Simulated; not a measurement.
# C5H12O (neopentyl alcohol) at revPBE/6-31G(d) (spherical functions)

Aim: the electronic atomisation energy of C5H12O (neopentyl alcohol) at revPBE/6-31G* (spherical functions), from 4 runs. 

Program for the calculation: unnamed code.

36 further runs of the same task are left out: 36 set aside as unsound or not needed. Runs told in other sessions of the task aren't counted.

## (1) Starting point

C5H12O has 18 atoms, charge 0, and is taken as a singlet. As SMILES, `CC(C)(C)CO`. Geometry: relaxed at PBE0-D4/def2-TZVP. This is one conformer, not always the lowest.

Some bond lengths: C1–C2 1.524 Å, C2–C3 1.524 Å, C2–C4 1.526 Å, C2–C5 1.531 Å, C5–O6 1.411 Å, C1–H7 1.094 Å, C1–H8 1.092 Å, C1–H9 1.093 Å, C3–H10 1.094 Å, C3–H11 1.093 Å, C3–H12 1.094 Å, C4–H13 1.095 Å, C4–H14 1.094 Å, C4–H15 1.093 Å, C5–H16 1.100 Å, C5–H17 1.094 Å. Some angles: C1–C2–C3 110.1°, C1–C2–C4 109.9°, C1–C2–C5 109.7°, C3–C2–C4 109.6°, C3–C2–C5 107.7°, C4–C2–C5 109.9°, C2–C5–O6 114.5°, C2–C1–H7 110.9°, C2–C1–H8 110.8°, C2–C1–H9 110.8°.

## (2) A single-point energy at revPBE/6-31G(d) (spherical functions)

File input.yaml:

```yaml
crystal:
  periodic: [false, false, false]
  atoms:
    - {symbol: C, position_ang: [-0.341580, -1.384330, 0.649610]}
    - {symbol: C, position_ang: [0.137980, -0.083390, 0.015960]}
    - {symbol: C, position_ang: [1.631650, 0.098580, 0.260290]}
    - {symbol: C, position_ang: [-0.135620, -0.105210, -1.485060]}
    - {symbol: C, position_ang: [-0.586020, 1.102050, 0.659600]}
    - {symbol: O, position_ang: [-1.989860, 1.074600, 0.522490]}
    - {symbol: H, position_ang: [-0.101730, -1.410250, 1.716370]}
    - {symbol: H, position_ang: [-1.423230, -1.490290, 0.546890]}
    - {symbol: H, position_ang: [0.136190, -2.246690, 0.176700]}
    - {symbol: H, position_ang: [2.001230, 1.020450, -0.198510]}
    - {symbol: H, position_ang: [2.197920, -0.735130, -0.162980]}
    - {symbol: H, position_ang: [1.853480, 0.142280, 1.330520]}
    - {symbol: H, position_ang: [0.161670, 0.836830, -1.956920]}
    - {symbol: H, position_ang: [-1.194010, -0.280820, -1.698730]}
    - {symbol: H, position_ang: [0.424710, -0.909470, -1.968610]}
    - {symbol: H, position_ang: [-0.172760, 2.037990, 0.255090]}
    - {symbol: H, position_ang: [-0.393000, 1.099740, 1.736380]}
    - {symbol: H, position_ang: [-2.207000, 1.233070, -0.399100]}
basis:
  gaussian:
    orbitals: 6-31G_st_-spherical.json
hamiltonian:
  xc: {name: revPBE}
accuracy: high
output:
  orbitals: {seedname: orbitals}
```

The basis set 6-31G* is read from a file made from the Basis Set Exchange's data (not shown).

On the command line:

```
$ dft run input.yaml --threads 1 --pin off --max-ram 3480MiB --events-out events.jsonl --progress --plain --runs-dir runs
```

The log of the run:

```text
Warning: RAYON_NUM_THREADS=1 ignored (pool sized by the plan → 1); use --threads N
Functional definition: revPBE
  name "revPBE"
  parameter kappa = 1.245
  parameter beta = 0.06672455060314922
  exchange = pbe_x(kappa = kappa, mu = beta*pi^2/3)
  correlation = pbe_c(beta = beta)
2818 factors; integrals over basis functions are off by at most 3.4e-9 eV
mean field evaluation 1: about -7411.7206 eV, gradient 7.6e1 eV
mean field evaluation 2: about -7394.9323 eV, gradient 1.1e2 eV
mean field evaluation 4: about -7425.1680 eV, gradient 5.6e0 eV
mean field evaluation 8: about -7425.2166 eV, gradient 4.8e-2 eV
mean field evaluation 16: about -7425.2166 eV, gradient 1.5e-5 eV
mean field -7425.21659561 eV, -272.8716768961 hartree, gradient 3.6e-8 eV, S^2 0.000000; 0 other end points of the search recorded, 0 dependent functions left out
reference -7425.21659903 eV, -272.8716770216 hartree; 25, 25 occupied and 83, 83 virtual orbitals, 2818 factors
Total energy: -7425.21659903 eV, -272.8716770216 hartree
```

Wall time 14 s (1 thread of AMD EPYC 7R43 (Zen 3), shared host); peak memory 0.38 GiB.

## (3) The C atom at the same level

File job.yaml:

```yaml
crystal:
  periodic: [false, false, false]
  atoms:
    - {symbol: C, position_ang: [0.000000, 0.000000, 0.000000]}
basis:
  gaussian: {orbitals: 6-31G_st_-spherical.json}
magnetization: {spin_polarized: true, initial_magnetization: 2}
hamiltonian: {xc: {name: revPBE}}
accuracy: high
```

The basis set 6-31G* is read from a file made from the Basis Set Exchange's data (not shown).

Run the same way, it converges to -37.83147 Eh (log not shown).

## (4) The H atom

File molecule.yaml:

```yaml
crystal:
  periodic: [false, false, false]
  atoms:
    - {symbol: H, position_ang: [0.000000, 0.000000, 0.000000]}
basis:
  gaussian:
    orbitals: "6-31G*"
magnetization:
  spin_polarized: true
  initial_magnetization: 1
accuracy: high
hamiltonian:
  xc: {name: revPBE}
```

On the command line:

```
$ dft run molecule.yaml --threads 1 --pin off --max-ram 3480MiB --events-out events.jsonl --progress --plain --runs-dir runs
```

The log of the run:

```text
Warning: RAYON_NUM_THREADS=1 ignored (pool sized by the plan → 1); use --threads N
Functional definition: revPBE
  name "revPBE"
  parameter kappa = 1.245
  parameter beta = 0.06672455060314922
  exchange = pbe_x(kappa = kappa, mu = beta*pi^2/3)
  correlation = pbe_c(beta = beta)
3 factors; integrals over basis functions are off by at most 5.4e-10 eV
mean field evaluation 1: about -13.6592 eV, gradient 1.3e-1 eV
mean field evaluation 2: about -13.6582 eV, gradient 1.5e-1 eV
mean field evaluation 4: about -13.6584 eV, gradient 9.0e-7 eV
mean field evaluation 8: about -13.6584 eV, gradient 5.2e-10 eV
mean field -13.65837642 eV, -0.5019360756 hartree, gradient 3.5e-9 eV, S^2 0.750000; 0 other end points of the search recorded, 0 dependent functions left out
reference -13.65837845 eV, -0.5019361500 hartree; 1, 0 occupied and 1, 2 virtual orbitals, 3 factors
Total energy: -13.65837845 eV, -0.5019361500 hartree
```

Run time: 0.14 s. Hardware: 1 thread of AMD EPYC 7R43 (Zen 3), shared host.

## (5) The O atom

File molecule.yaml:

```yaml
basis:
  gaussian:
    orbitals: 6-31G_st_-spherical.json
crystal:
  periodic: [false, false, false]
  atoms:
    - {symbol: O, position_ang: [0.000000, 0.000000, 0.000000]}
magnetization:
  spin_polarized: true
  initial_magnetization: 2
hamiltonian:
  xc: {name: revPBE}
accuracy: high
```

The basis set 6-31G* is read from a file made from the Basis Set Exchange's data (not shown).

Run the same way, it converges to -75.03431 Eh (log not shown).

## (6) Outcome

At revPBE/6-31G* (spherical functions):

| quantity | value |
| --- | --- |
| molecule: total energy | -272.87168 Eh |
| molecule: HOMO energy | -5.60 eV |
| molecule: LUMO energy | 1.34 eV |
| molecule: HOMO–LUMO gap | 6.94 eV |
| C atom: total energy | -37.83147 Eh |
| C atom: ⟨S²⟩ | 2.002 |
| H atom: total energy | -0.50194 Eh |
| H atom: ⟨S²⟩ | 0.750 |
| O atom: total energy | -75.03431 Eh |
| O atom: ⟨S²⟩ | 2.002 |
| electronic atomisation energy | 72.295 eV |

In words: Taking the molecule apart into free atoms costs 72.30 eV (1667 kcal/mol), before zero-point energy and without spin-orbit coupling.
